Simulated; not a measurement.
# BeSeS3: from a guess to a relaxed structure, part 2 of 2

Aim: relax a trial structure of BeSeS3 and see where it ends.

DFT PBE, scalar-relativistic, plane waves, PAW. Earlier steps stand in the parts before.

### 4 Relaxation on the finer mesh

The end of the coarse run is made exact in the group found at a tolerance of 0.06 Å and reduced to its primitive cell.

Contents of input.yaml:

```yaml
crystal:
  lattice:
    - [4.3360299519, 0.0, 0.0]
    - [0.0, 4.3360299519, 0.0]
    - [0.0, 0.0, 4.3360299519]
  atoms:
    - { symbol: Be, position: [0.0, 0.0, 0.0] }
    - { symbol: Se, position: [0.5, 0.5, 0.5] }
    - { symbol: S, position: [0.0, 0.0, 0.5] }
    - { symbol: S, position: [0.5, 0.0, 0.0] }
    - { symbol: S, position: [0.0, 0.5, 0.0] }
basis:
  ecutwfc: 420
kpoints:
  mp_grid: { grid: [10, 10, 10] }
hamiltonian:
  xc: pbe
scf:
  occupations: { method: gaussian, width: 0.1 }
output:
  forces: true
  stress: true
  eigenvalues: true
relax:
  adjacent_minimum: "off"
  f_tol: 0.01
  max_steps: 80
  cell: { stress_tol: 0.05 }
```

On the command line:

```console
$ dft run input.yaml --threads 1 --pin off --max-ram 2560MiB --backend cpu --events-out ev --progress --plain --runs-dir out
```

What it wrote, shortened:

```text
Warning: RAYON_NUM_THREADS=1 ignored (pool sized by the plan → 1); use --threads N
[...]
Pseudopotentials: kind: paw
Pseudopotential: Be, paw, valence charge 2, recommended cutoff 420 eV (normal), Be.paw
Pseudopotential: Se, paw, valence charge 16, recommended cutoff 420 eV (normal), Se.paw
Pseudopotential: S, paw, valence charge 6, recommended cutoff 420 eV (normal), S.paw
Functional definition: PBE
[...]
Crystal: 5 atoms, lattice volume = 81.522 Å³
Basis set: ecut = 420 eV, 1575 PW (Γ), exchange–correlation on 60×60×60 points (8 copies of the dense FFT grid, shifted against one another)
Bands: 23, of which v1, the nominal top of the filled ones, is band 18 counted from 1 (17 counted from 0)
Symmetry: 48 space group operations
Space group: Pm-3m (ITA 221), of the structure as read, at distance tolerance 4.3e-5 Å
k-points: 56 of 1000
[...]
       -0.000000      -0.028684      -0.000000
       -0.000000      -0.000000      -0.028684
  P = ⅓ Tr σ = -0.0287 GPa (-0.287 kbar)
--- Band table (eV; the first three rows and the last of 56) ---
[... band rows left out ...]
[...]
--- Relaxed structure (2 steps of the walk, 2 accepted, 1 SCFs on fresh bases) ---
  F+E_penalty+E_count = -8265.60323405 eV   max|allowed force component| = 5.845e-31 eV/Å   (the final SCF, on the basis selected at the relaxed cell)
  cell:  # Å, volume = 81.4094 Å³
    - [4.334026579553002, -3.209883240645393e-35, -6.419766481290786e-35]
    - [-9.62964972193618e-35, 4.334026579553002, 0.0]
    - [-6.419766481290786e-35, 0.0, 4.334026579553002]
  atoms:
    - { symbol: Be, position: [2.5447180398012647e-37, -7.518485117594646e-38, -2.6025525407058385e-38] }
    - { symbol: Se, position: [0.5, 0.5, 0.5] }
    - { symbol: S, position: [2.3133800361829467e-38, 1.1566900180914843e-38, 0.5] }
    - { symbol: S, position: [0.5, -2.8917250452286833e-39, -5.494277585934632e-38] }
    - { symbol: S, position: [-9.25352014473192e-38, 0.5, -4.048415063320194e-38] }
```

Wall time 10 s (1 thread of Intel Xeon 6975P-C (Granite Rapids), shared host); peak memory 0.43 GiB.

The steps of the relaxation:

| step | energy from step 1 (eV/cell) | largest force component (eV/Å) | pressure (GPa) | volume (Å³) |
| --- | --- | --- | --- | --- |
| 1 | 0.0000 | 0.0000 | -0.13 | 81.52 |
| 2 | -0.0001 | 0.0000 | -0.03 | 81.41 |
| 3 | -0.0001 | 0.0000 | -0.03 | 81.41 |

Step 1 is the start. Step 3 repeats the geometry before it on a plane-wave basis chosen anew for that cell, so its energy need not be comparable with the rows above.

|  | before | after | change |
| --- | --- | --- | --- |
| a (Å) | 4.336 | 4.334 | 0.0 % |
| b (Å) | 4.336 | 4.334 | 0.0 % |
| c (Å) | 4.336 | 4.334 | 0.0 % |
| volume (Å³/atom) | 16.30 | 16.28 | -0.1 % |
| shortest distance (Å) | 2.168 | 2.167 | 0.0 % |
| space group (0.01 Å) | Pm-3m | Pm-3m | same |

Forces and stress were held to the start's 48 operations: a distortion of lower symmetry was not tested.

### 5 Results

The summary covers parts 1 to 2. Changes of volume or cell count from the first structure of part 1.

| quantity | value |
| --- | --- |
| symmetry at the end (tolerance 0.05 Å) | space group Pm-3m (No. 221) |
| conventional cell | a = 4.334 Å, b = 4.334 Å, c = 4.334 Å, α = 90.00°, β = 90.00°, γ = 90.00° |
| volume | 16.28 Å³/atom |
| energy over the elements | +0.49 eV/atom |
| gap on the mesh | none (metal) |

What this shows: The space group Pm-3m (No. 221) is kept, and the volume per atom shrinks by 18.1 % from the first guess. With a positive formation energy it can't be a ground state. No finished test with a distortion of lower symmetry is shown, so the end may be a saddle point. Spin polarisation is off in the runs that give these values; a magnetic solution could lie lower.
